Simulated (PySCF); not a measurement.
# CaAlBr4+, a cluster of ions: interaction energy and NMR shifts, part 3 of 4

PySCF 2.14.0. Atoms count from 0, parts from 1. Earlier steps stand in the parts before.

## (13) NMR shieldings: PBE0/pcSseg-1, 2.44 Å

Job settings and geometry (Å):

```
{"job": {"kind": "nmr", "xc": "PBE0", "basis": "pcSseg-1", "pop": false}, "charge": 1, "multiplicity": 1, "parts": [{"atoms": "0-4", "charge": -1, "multiplicity": 1}, {"atoms": "5-5", "charge": 2, "multiplicity": 1}]}
Br     1.905236    -1.032336     0.678030
Al    -0.056492     0.016410    -0.142937
Br    -1.620620    -1.708110     0.301982
Br    -0.013491     0.903943    -2.158581
Br    -0.516632     1.429847     1.704853
Ca    -0.155512    -0.878716     2.414427
```

With the program's defaults for keys left out, this is: GIAO PBE0/pcSseg-1 NMR shielding, non-relativistic, gas phase.

The log of the run:

```text
coarse grid: 43016 points
cycle   1  E = -11214.0139826186  dE = -3.599e+00  |g| = 1.387e+00  |ddm| = 3.647e+00
cycle   2  E = -11214.0358031918  dE = -2.182e-02  |g| = 6.878e-01  |ddm| = 9.674e-01
cycle   3  E = -11214.0684504152  dE = -3.265e-02  |g| = 1.963e-01  |ddm| = 6.761e-01
cycle   4  E = -11214.0770207041  dE = -8.570e-03  |g| = 8.051e-02  |ddm| = 2.845e-01
cycle   5  E = -11214.0784343915  dE = -1.414e-03  |g| = 5.808e-03  |ddm| = 8.316e-02
cycle   6  E = -11214.0784407446  dE = -6.353e-06  |g| = 1.469e-03  |ddm| = 8.280e-03
final grid: 77264 points
cycle   7  E = -11214.0787439182  dE = -2.483e-07  |g| = 1.589e-03  |ddm| = 3.528e-03
cycle   8  E = -11214.0787437685  dE =  1.497e-07  |g| = 1.804e-03  |ddm| = 3.271e-03
cycle   9  E = -11214.0787442612  dE = -4.927e-07  |g| = 1.742e-04  |ddm| = 1.897e-03
cycle  10  E = -11214.0787442682  dE = -6.941e-09  |g| = 2.310e-05  |ddm| = 1.888e-04
cycle  11  E = -11214.0787442683  dE = -1.091e-10  |g| = 6.251e-06  |ddm| = 3.333e-05
converged SCF energy = -11214.0787442683

GIAO shielding tensors (ppm)
atom      isotropic    diamagn.    paramagn.     s11        s22        s33       span
  0 Br    2120.661    3122.714   -1002.053   1871.149   1941.275   2549.560    678.411
  1 Al     416.179     789.360    -373.181    354.790    359.815    533.932    179.142
  2 Br    2123.626    3122.733    -999.107   1876.799   1942.589   2551.491    674.692
  3 Br    2601.731    3121.043    -519.312   2497.801   2505.190   2802.203    304.402
  4 Br    1921.049    3124.149   -1203.100   1588.917   1745.436   2428.795    839.878
  5 Ca    1004.808    1418.020    -413.212    944.891    990.940   1078.593    133.702
```

Run time: 51 s. Hardware: 1 thread of Arm Neoverse V1, shared host; peak memory 1.2 GiB.

In short: δ Br4 701, Br0 500, Br3 20, Al1 73.8 ppm (means over like atoms).

## (14) Interaction energy: 4.07 Å

Job settings and geometry (Å):

```
{"job": {"kind": "inter", "xc": "TPSSh", "basis": "def2-SVP", "disp": "d3bj"}, "charge": 1, "multiplicity": 1, "parts": [{"atoms": "0-4", "charge": -1, "multiplicity": 1}, {"atoms": "5-5", "charge": 2, "multiplicity": 1}]}
Br     1.905236    -1.032336     0.678030
Al    -0.056492     0.016410    -0.142937
Br    -1.620620    -1.708110     0.301982
Br    -0.013491     0.903943    -2.158581
Br    -0.516632     1.429847     1.704853
Ca     0.085235    -2.417758     2.887476
```

Method: TPSSh-D3(BJ)/def2-SVP interaction energy, counterpoise and uncorrected, gas phase.

The log of the run:

```text
part 1, own basis, geometry of the cluster: E = -10537.7855400495 (as before)

part 2, own basis, geometry of the cluster: E = -676.8303171670 (as before)

part 1, own basis, relaxed alone: E = -10537.7987446645 (as before)

part 2, own basis, relaxed alone: E = -676.8303171670 (as before)

cluster
final grid: 77264 points
cycle   1  E = -11198.9734173074  dE =  1.592e+01  |g| = 5.453e+00  |ddm| = 5.365e+00
cycle   2  E = -11115.0279750574  dE =  8.395e+01  |g| = 1.069e+01  |ddm| = 2.389e+01
cycle   3  E = -11192.3551603293  dE = -7.733e+01  |g| = 3.848e+00  |ddm| = 2.304e+01
cycle   4  E = -11165.6155788045  dE =  2.674e+01  |g| = 5.936e+00  |ddm| = 1.635e+01
cycle   5  E = -11204.0098725995  dE = -3.839e+01  |g| = 4.370e+00  |ddm| = 1.163e+01
cycle   6  E = -11205.8905772390  dE = -1.881e+00  |g| = 4.362e+00  |ddm| = 4.408e+00
cycle   7  E = -11214.9002304219  dE = -9.010e+00  |g| = 5.623e-01  |ddm| = 4.125e+00
cycle   8  E = -11209.9474987206  dE =  4.953e+00  |g| = 2.739e+00  |ddm| = 3.889e+00
cycle   9  E = -11214.8229471162  dE = -4.875e+00  |g| = 6.582e-01  |ddm| = 3.113e+00
cycle  10  E = -11214.5328920945  dE =  2.901e-01  |g| = 1.055e+00  |ddm| = 1.027e+00
cycle  11  E = -11211.8967927925  dE =  2.636e+00  |g| = 2.411e+00  |ddm| = 2.465e+00
cycle  12  E = -11214.9583590595  dE = -3.062e+00  |g| = 3.256e-01  |ddm| = 2.746e+00
cycle  13  E = -11215.0067602281  dE = -4.840e-02  |g| = 5.621e-02  |ddm| = 6.936e-01
cycle  14  E = -11215.0079448132  dE = -1.185e-03  |g| = 1.915e-02  |ddm| = 1.374e-01
cycle  15  E = -11215.0080261839  dE = -8.137e-05  |g| = 7.624e-03  |ddm| = 3.429e-02
cycle  16  E = -11215.0080398645  dE = -1.368e-05  |g| = 2.544e-03  |ddm| = 1.322e-02
cycle  17  E = -11215.0080418577  dE = -1.993e-06  |g| = 4.913e-04  |ddm| = 4.190e-03
cycle  18  E = -11215.0080419256  dE = -6.784e-08  |g| = 1.423e-04  |ddm| = 9.225e-04
cycle  19  E = -11215.0080419300  dE = -4.417e-09  |g| = 3.540e-05  |ddm| = 2.544e-04
cycle  20  E = -11215.0080419304  dE = -4.002e-10  |g| = 7.098e-06  |ddm| = 7.317e-05
converged SCF energy = -11215.0080419304

part 1 in the basis of the cluster
final grid: 77264 points
cycle   1  E = -10537.7884812992  dE = -2.937e-03  |g| = 9.742e-03  |ddm| = 2.885e-01
cycle   2  E = -10537.7884947424  dE = -1.344e-05  |g| = 9.253e-03  |ddm| = 3.067e-02
cycle   3  E = -10537.7885172897  dE = -2.255e-05  |g| = 1.618e-03  |ddm| = 1.320e-02
cycle   4  E = -10537.7885178505  dE = -5.608e-07  |g| = 1.041e-03  |ddm| = 3.413e-03
cycle   5  E = -10537.7885181406  dE = -2.901e-07  |g| = 1.019e-04  |ddm| = 1.316e-03
cycle   6  E = -10537.7885181432  dE = -2.678e-09  |g| = 2.643e-05  |ddm| = 1.508e-04
cycle   7  E = -10537.7885181434  dE = -1.819e-10  |g| = 4.725e-06  |ddm| = 3.570e-05
converged SCF energy = -10537.7885181434

part 2 in the basis of the cluster
final grid: 77264 points
cycle   1  E = -676.8311067568  dE = -7.900e-04  |g| = 2.030e-03  |ddm| = 1.063e-01
cycle   2  E = -676.8311076088  dE = -8.521e-07  |g| = 9.740e-04  |ddm| = 3.694e-03
cycle   3  E = -676.8311078367  dE = -2.278e-07  |g| = 1.416e-04  |ddm| = 1.039e-03
cycle   4  E = -676.8311078417  dE = -4.990e-09  |g| = 8.398e-07  |ddm| = 1.391e-04
cycle   5  E = -676.8311078417  dE = -6.821e-13  |g| = 4.770e-08  |ddm| = 1.364e-06
converged SCF energy = -676.8311078417

Interaction energy (kcal/mol)
  counterpoise     -246.964
  uncorrected      -249.326
  dispersion part    -3.229
  deformation         8.279
  binding          -238.685

Decomposition of the uncorrected value (kcal/mol)
  electrostatic    -181.699
  Pauli               7.825
  orbital           -72.223
  dispersion         -3.229

Charge of each part in the cluster: -0.789 1.789
```

Run time: 50 s. Hardware: 1 thread of Arm Neoverse V1, shared host; peak memory 0.74 GiB.

Counterpoise interaction energy: -247.0 kcal/mol.

## (15) NMR shieldings: PBE0/pcSseg-1, 4.07 Å

Job settings and geometry (Å):

```
{"job": {"kind": "nmr", "xc": "PBE0", "basis": "pcSseg-1", "pop": false}, "charge": 1, "multiplicity": 1, "parts": [{"atoms": "0-4", "charge": -1, "multiplicity": 1}, {"atoms": "5-5", "charge": 2, "multiplicity": 1}]}
Br     1.905236    -1.032336     0.678030
Al    -0.056492     0.016410    -0.142937
Br    -1.620620    -1.708110     0.301982
Br    -0.013491     0.903943    -2.158581
Br    -0.516632     1.429847     1.704853
Ca     0.085235    -2.417758     2.887476
```

Method: GIAO PBE0/pcSseg-1 NMR shielding, non-relativistic, gas phase.

The log of the run:

```text
coarse grid: 43016 points
cycle   1  E = -11213.9738282166  dE = -4.161e+00  |g| = 1.369e+00  |ddm| = 3.559e+00
cycle   2  E = -11213.9974605715  dE = -2.363e-02  |g| = 6.392e-01  |ddm| = 1.179e+00
cycle   3  E = -11214.0425544876  dE = -4.509e-02  |g| = 1.915e-01  |ddm| = 7.670e-01
cycle   4  E = -11214.0530649249  dE = -1.051e-02  |g| = 6.980e-02  |ddm| = 2.864e-01
cycle   5  E = -11214.0538605337  dE = -7.956e-04  |g| = 9.734e-03  |ddm| = 6.686e-02
cycle   6  E = -11214.0538857897  dE = -2.526e-05  |g| = 3.510e-03  |ddm| = 1.559e-02
cycle   7  E = -11214.0538898172  dE = -4.027e-06  |g| = 8.323e-04  |ddm| = 5.797e-03
final grid: 77264 points
cycle   8  E = -11214.0539133665  dE = -1.567e-07  |g| = 9.860e-04  |ddm| = 2.526e-03
cycle   9  E = -11214.0539132663  dE =  1.002e-07  |g| = 1.214e-03  |ddm| = 2.527e-03
cycle  10  E = -11214.0539135790  dE = -3.127e-07  |g| = 6.150e-05  |ddm| = 1.375e-03
cycle  11  E = -11214.0539135798  dE = -7.931e-10  |g| = 2.483e-05  |ddm| = 9.516e-05
converged SCF energy = -11214.0539135798

GIAO shielding tensors (ppm)
atom      isotropic    diamagn.    paramagn.     s11        s22        s33       span
  0 Br    2075.084    3123.697   -1048.614   1813.279   2066.806   2345.166    531.886
  1 Al     436.462     790.324    -353.862    384.760    403.528    521.097    136.337
  2 Br    2077.608    3123.588   -1045.980   1815.773   2068.326   2348.724    532.951
  3 Br    2633.074    3122.507    -489.433   2499.520   2549.140   2850.561    351.042
  4 Br    2302.670    3124.941    -822.271   2029.494   2286.320   2592.196    562.702
  5 Ca    1247.070    1417.929    -170.860   1196.697   1249.104   1295.408     98.711
```

It took 60 s on 1 thread of Arm Neoverse V1, shared host; peak memory 1.2 GiB.

In short: δ Br0 546, Br4 319, Br3 -11, Al1 53.5 ppm (means over like atoms).

## (16) Interaction energy: 2.31 Å

Job settings and geometry (Å):

```
{"job": {"kind": "inter", "xc": "TPSSh", "basis": "def2-SVP", "disp": "d3bj"}, "charge": 1, "multiplicity": 1, "parts": [{"atoms": "0-4", "charge": -1, "multiplicity": 1}, {"atoms": "5-5", "charge": 2, "multiplicity": 1}]}
Br     1.905236    -1.032336     0.678030
Al    -0.056492     0.016410    -0.142937
Br    -1.620620    -1.708110     0.301982
Br    -0.013491     0.903943    -2.158581
Br    -0.516632     1.429847     1.704853
Ca    -0.175574    -0.750462     2.375006
```

With the program's defaults for keys left out, this is: TPSSh-D3(BJ)/def2-SVP interaction energy, counterpoise and uncorrected, gas phase.

The log of the run:

```text
part 1, own basis, geometry of the cluster: E = -10537.7855400495 (as before)

part 2, own basis, geometry of the cluster: E = -676.8303171670 (as before)

part 1, own basis, relaxed alone: E = -10537.7987446645 (as before)

part 2, own basis, relaxed alone: E = -676.8303171670 (as before)

cluster
final grid: 77264 points
cycle   1  E = -11210.3056829046  dE =  4.465e+00  |g| = 3.605e+00  |ddm| = 5.290e+00
cycle   2  E = -11133.3055129047  dE =  7.700e+01  |g| = 1.315e+01  |ddm| = 1.927e+01
cycle   3  E = -11202.3166328117  dE = -6.901e+01  |g| = 5.426e+00  |ddm| = 1.742e+01
cycle   4  E = -11214.8319735895  dE = -1.252e+01  |g| = 6.864e-01  |ddm| = 8.527e+00
cycle   5  E = -11214.8013075970  dE =  3.067e-02  |g| = 8.409e-01  |ddm| = 2.315e+00
cycle   6  E = -11215.0072430101  dE = -2.059e-01  |g| = 8.988e-02  |ddm| = 1.285e+00
cycle   7  E = -11215.0094965207  dE = -2.254e-03  |g| = 3.535e-02  |ddm| = 1.870e-01
cycle   8  E = -11215.0097856414  dE = -2.891e-04  |g| = 9.651e-03  |ddm| = 6.073e-02
cycle   9  E = -11215.0098039055  dE = -1.826e-05  |g| = 2.327e-03  |ddm| = 1.630e-02
cycle  10  E = -11215.0098048943  dE = -9.888e-07  |g| = 6.845e-04  |ddm| = 3.602e-03
cycle  11  E = -11215.0098049738  dE = -7.948e-08  |g| = 5.458e-05  |ddm| = 1.102e-03
cycle  12  E = -11215.0098049745  dE = -7.185e-10  |g| = 1.217e-05  |ddm| = 1.134e-04
converged SCF energy = -11215.0098049745

part 1 in the basis of the cluster
final grid: 77264 points
cycle   1  E = -10537.7897140792  dE = -4.185e-03  |g| = 1.106e-02  |ddm| = 6.693e-01
cycle   2  E = -10537.7897293789  dE = -1.530e-05  |g| = 1.020e-02  |ddm| = 3.878e-02
cycle   3  E = -10537.7897557984  dE = -2.642e-05  |g| = 1.059e-03  |ddm| = 1.820e-02
cycle   4  E = -10537.7897559148  dE = -1.163e-07  |g| = 8.470e-04  |ddm| = 2.447e-03
cycle   5  E = -10537.7897561201  dE = -2.053e-07  |g| = 1.402e-04  |ddm| = 1.226e-03
cycle   6  E = -10537.7897561258  dE = -5.695e-09  |g| = 3.666e-05  |ddm| = 2.189e-04
cycle   7  E = -10537.7897561261  dE = -2.947e-10  |g| = 6.534e-06  |ddm| = 5.980e-05
converged SCF energy = -10537.7897561261

part 2 in the basis of the cluster
final grid: 77264 points
cycle   1  E = -676.8321870762  dE = -1.871e-03  |g| = 4.421e-03  |ddm| = 3.189e-01
cycle   2  E = -676.8321912454  dE = -4.169e-06  |g| = 1.874e-03  |ddm| = 1.677e-02
cycle   3  E = -676.8321920421  dE = -7.968e-07  |g| = 3.700e-04  |ddm| = 3.123e-03
cycle   4  E = -676.8321920752  dE = -3.310e-08  |g| = 1.862e-06  |ddm| = 5.817e-04
cycle   5  E = -676.8321920752  dE = -1.705e-12  |g| = 8.222e-07  |ddm| = 2.903e-06
converged SCF energy = -676.8321920752

Interaction energy (kcal/mol)
  counterpoise     -247.230
  uncorrected      -251.060
  dispersion part    -3.847
  deformation         8.279
  binding          -238.952

Decomposition of the uncorrected value (kcal/mol)
  electrostatic    -261.399
  Pauli             163.988
  orbital          -149.803
  dispersion         -3.847

Charge of each part in the cluster: -0.725 1.725
```

Run time: 42 s. Hardware: 1 thread of Arm Neoverse V1, shared host; peak memory 0.66 GiB.

In short: -247.2 kcal/mol with counterpoise, basis-set superposition error 3.83.

## (17) Shielding tensors: PBE0/pcSseg-1, 2.31 Å

Job settings and geometry (Å):

```
{"job": {"kind": "nmr", "xc": "PBE0", "basis": "pcSseg-1", "pop": false}, "charge": 1, "multiplicity": 1, "parts": [{"atoms": "0-4", "charge": -1, "multiplicity": 1}, {"atoms": "5-5", "charge": 2, "multiplicity": 1}]}
Br     1.905236    -1.032336     0.678030
Al    -0.056492     0.016410    -0.142937
Br    -1.620620    -1.708110     0.301982
Br    -0.013491     0.903943    -2.158581
Br    -0.516632     1.429847     1.704853
Ca    -0.175574    -0.750462     2.375006
```

Method: GIAO PBE0/pcSseg-1 NMR shielding, non-relativistic, gas phase.

The log of the run:

```text
coarse grid: 43016 points
cycle   1  E = -11213.9907888139  dE = -3.489e+00  |g| = 1.386e+00  |ddm| = 3.687e+00
cycle   2  E = -11214.0123383807  dE = -2.155e-02  |g| = 6.891e-01  |ddm| = 9.546e-01
cycle   3  E = -11214.0442448408  dE = -3.191e-02  |g| = 1.968e-01  |ddm| = 6.686e-01
cycle   4  E = -11214.0526622127  dE = -8.417e-03  |g| = 8.089e-02  |ddm| = 2.835e-01
cycle   5  E = -11214.0540892626  dE = -1.427e-03  |g| = 6.138e-03  |ddm| = 8.421e-02
cycle   6  E = -11214.0540962110  dE = -6.948e-06  |g| = 1.656e-03  |ddm| = 8.935e-03
final grid: 77264 points
cycle   7  E = -11214.0542616442  dE = -1.371e-07  |g| = 1.890e-03  |ddm| = 4.379e-03
cycle   8  E = -11214.0542612825  dE =  3.616e-07  |g| = 2.287e-03  |ddm| = 4.649e-03
cycle   9  E = -11214.0542622350  dE = -9.525e-07  |g| = 1.845e-04  |ddm| = 2.712e-03
cycle  10  E = -11214.0542622421  dE = -7.109e-09  |g| = 2.645e-05  |ddm| = 1.918e-04
cycle  11  E = -11214.0542622423  dE = -1.492e-10  |g| = 6.786e-06  |ddm| = 3.774e-05
converged SCF energy = -11214.0542622423

GIAO shielding tensors (ppm)
atom      isotropic    diamagn.    paramagn.     s11        s22        s33       span
  0 Br    2123.652    3122.457    -998.806   1840.622   1943.155   2587.179    746.557
  1 Al     413.039     789.379    -376.340    348.815    355.577    534.726    185.911
  2 Br    2126.414    3122.488    -996.073   1846.636   1943.773   2588.834    742.198
  3 Br    2590.720    3120.932    -530.211   2484.138   2484.823   2803.200    319.062
  4 Br    1784.504    3124.628   -1340.123   1346.772   1584.245   2422.497   1075.725
  5 Ca     954.071    1417.809    -463.738    858.503    922.590   1081.121    222.617
```

Wall time 61 s (1 thread of Arm Neoverse V1, shared host); peak memory 1.2 GiB.

In short: δ Br4 838, Br0 497, Br3 31, Al1 76.9 ppm (means over like atoms).

## (18) Interaction energy: 2.17 Å

Job settings and geometry (Å):

```
{"job": {"kind": "inter", "xc": "TPSSh", "basis": "def2-SVP", "disp": "d3bj"}, "charge": 1, "multiplicity": 1, "parts": [{"atoms": "0-4", "charge": -1, "multiplicity": 1}, {"atoms": "5-5", "charge": 2, "multiplicity": 1}]}
Br     1.905236    -1.032336     0.678030
Al    -0.056492     0.016410    -0.142937
Br    -1.620620    -1.708110     0.301982
Br    -0.013491     0.903943    -2.158581
Br    -0.516632     1.429847     1.704853
Ca    -0.195636    -0.622209     2.335585
```

Method: TPSSh-D3(BJ)/def2-SVP interaction energy, counterpoise and uncorrected, gas phase.

The log of the run:

```text
part 1, own basis, geometry of the cluster: E = -10537.7855400495 (as before)

part 2, own basis, geometry of the cluster: E = -676.8303171670 (as before)

part 1, own basis, relaxed alone: E = -10537.7987446645 (as before)

part 2, own basis, relaxed alone: E = -676.8303171670 (as before)

cluster
final grid: 77264 points
cycle   1  E = -11210.2079896434  dE =  4.496e+00  |g| = 3.654e+00  |ddm| = 5.306e+00
cycle   2  E = -11130.9209478977  dE =  7.929e+01  |g| = 1.319e+01  |ddm| = 1.974e+01
cycle   3  E = -11204.5295250078  dE = -7.361e+01  |g| = 5.569e+00  |ddm| = 1.799e+01
cycle   4  E = -11214.7423812831  dE = -1.021e+01  |g| = 7.689e-01  |ddm| = 9.037e+00
cycle   5  E = -11214.8026734205  dE = -6.029e-02  |g| = 7.615e-01  |ddm| = 2.301e+00
cycle   6  E = -11214.9641204705  dE = -1.614e-01  |g| = 1.296e-01  |ddm| = 1.215e+00
cycle   7  E = -11214.9688932135  dE = -4.773e-03  |g| = 4.677e-02  |ddm| = 2.355e-01
cycle   8  E = -11214.9694412058  dE = -5.480e-04  |g| = 1.410e-02  |ddm| = 8.103e-02
cycle   9  E = -11214.9694788777  dE = -3.767e-05  |g| = 2.428e-03  |ddm| = 2.325e-02
cycle  10  E = -11214.9694797730  dE = -8.952e-07  |g| = 8.858e-04  |ddm| = 3.698e-03
cycle  11  E = -11214.9694799081  dE = -1.351e-07  |g| = 1.053e-04  |ddm| = 1.335e-03
cycle  12  E = -11214.9694799099  dE = -1.804e-09  |g| = 4.065e-05  |ddm| = 1.854e-04
cycle  13  E = -11214.9694799102  dE = -3.311e-10  |g| = 1.115e-05  |ddm| = 7.612e-05
converged SCF energy = -11214.9694799102

part 1 in the basis of the cluster
final grid: 77264 points
cycle   1  E = -10537.7899238976  dE = -4.368e-03  |g| = 1.126e-02  |ddm| = 8.029e-01
cycle   2  E = -10537.7899401175  dE = -1.622e-05  |g| = 1.038e-02  |ddm| = 4.124e-02
cycle   3  E = -10537.7899669583  dE = -2.684e-05  |g| = 1.002e-03  |ddm| = 1.876e-02
cycle   4  E = -10537.7899670654  dE = -1.071e-07  |g| = 7.300e-04  |ddm| = 2.265e-03
cycle   5  E = -10537.7899672102  dE = -1.448e-07  |g| = 1.683e-04  |ddm| = 1.131e-03
cycle   6  E = -10537.7899672185  dE = -8.315e-09  |g| = 4.055e-05  |ddm| = 2.581e-04
cycle   7  E = -10537.7899672189  dE = -3.838e-10  |g| = 7.371e-06  |ddm| = 6.479e-05
converged SCF energy = -10537.7899672189

part 2 in the basis of the cluster
final grid: 77264 points
cycle   1  E = -676.8323341138  dE = -2.018e-03  |g| = 5.010e-03  |ddm| = 3.463e-01
cycle   2  E = -676.8323393030  dE = -5.189e-06  |g| = 2.205e-03  |ddm| = 1.920e-02
cycle   3  E = -676.8323404050  dE = -1.102e-06  |g| = 4.096e-04  |ddm| = 3.733e-03
cycle   4  E = -676.8323404454  dE = -4.038e-08  |g| = 2.559e-06  |ddm| = 6.967e-04
cycle   5  E = -676.8323404454  dE = -1.592e-12  |g| = 1.316e-06  |ddm| = 4.521e-06
converged SCF energy = -676.8323404454

Interaction energy (kcal/mol)
  counterpoise     -221.730
  uncorrected      -225.769
  dispersion part    -3.877
  deformation         8.279
  binding          -213.452

Decomposition of the uncorrected value (kcal/mol)
  electrostatic    -280.196
  Pauli             224.666
  orbital          -166.362
  dispersion         -3.877

Charge of each part in the cluster: -0.715 1.715
```

Run time: 43 s. Hardware: 1 thread of Arm Neoverse V1, shared host; peak memory 0.72 GiB.

Counterpoise interaction energy: -221.7 kcal/mol.

## (19) Shielding tensors: PBE0/pcSseg-1, 2.17 Å

Job settings and geometry (Å):

```
{"job": {"kind": "nmr", "xc": "PBE0", "basis": "pcSseg-1", "pop": false}, "charge": 1, "multiplicity": 1, "parts": [{"atoms": "0-4", "charge": -1, "multiplicity": 1}, {"atoms": "5-5", "charge": 2, "multiplicity": 1}]}
Br     1.905236    -1.032336     0.678030
Al    -0.056492     0.016410    -0.142937
Br    -1.620620    -1.708110     0.301982
Br    -0.013491     0.903943    -2.158581
Br    -0.516632     1.429847     1.704853
Ca    -0.195636    -0.622209     2.335585
```

Level: GIAO PBE0/pcSseg-1 NMR shielding, non-relativistic, gas phase.

The log of the run:

```text
coarse grid: 43016 points
cycle   1  E = -11213.9515094681  dE = -3.347e+00  |g| = 1.385e+00  |ddm| = 3.744e+00
cycle   2  E = -11213.9728893324  dE = -2.138e-02  |g| = 6.895e-01  |ddm| = 9.464e-01
cycle   3  E = -11214.0041507793  dE = -3.126e-02  |g| = 1.973e-01  |ddm| = 6.597e-01
cycle   4  E = -11214.0124120716  dE = -8.261e-03  |g| = 8.083e-02  |ddm| = 2.813e-01
cycle   5  E = -11214.0138340143  dE = -1.422e-03  |g| = 6.638e-03  |ddm| = 8.467e-02
cycle   6  E = -11214.0138422210  dE = -8.207e-06  |g| = 1.907e-03  |ddm| = 9.998e-03
final grid: 77264 points
cycle   7  E = -11214.0138512230  dE =  1.139e-07  |g| = 2.299e-03  |ddm| = 5.607e-03
cycle   8  E = -11214.0138504111  dE =  8.119e-07  |g| = 2.951e-03  |ddm| = 6.449e-03
cycle   9  E = -11214.0138522985  dE = -1.887e-06  |g| = 2.014e-04  |ddm| = 3.773e-03
cycle  10  E = -11214.0138523062  dE = -7.680e-09  |g| = 2.923e-05  |ddm| = 1.997e-04
cycle  11  E = -11214.0138523064  dE = -2.201e-10  |g| = 6.393e-06  |ddm| = 4.114e-05
converged SCF energy = -11214.0138523064

GIAO shielding tensors (ppm)
atom      isotropic    diamagn.    paramagn.     s11        s22        s33       span
  0 Br    2126.764    3122.196    -995.432   1805.909   1945.239   2629.144    823.235
  1 Al     409.958     789.337    -379.379    343.502    351.613    534.758    191.257
  2 Br    2129.284    3122.240    -992.956   1811.999   1945.493   2630.360    818.360
  3 Br    2574.085    3120.800    -546.716   2451.513   2466.267   2804.475    352.962
  4 Br    1616.399    3124.753   -1508.353   1039.885   1368.581   2440.732   1400.847
  5 Ca     891.790    1417.783    -525.992    749.104    836.830   1089.437    340.333
```

Run time: 52 s. Hardware: 1 thread of Arm Neoverse V1, shared host; peak memory 1.2 GiB.

In short: δ Br4 1006, Br0 494, Br3 48, Al1 80.0 ppm (means over like atoms).

[end of part 3 of 4]
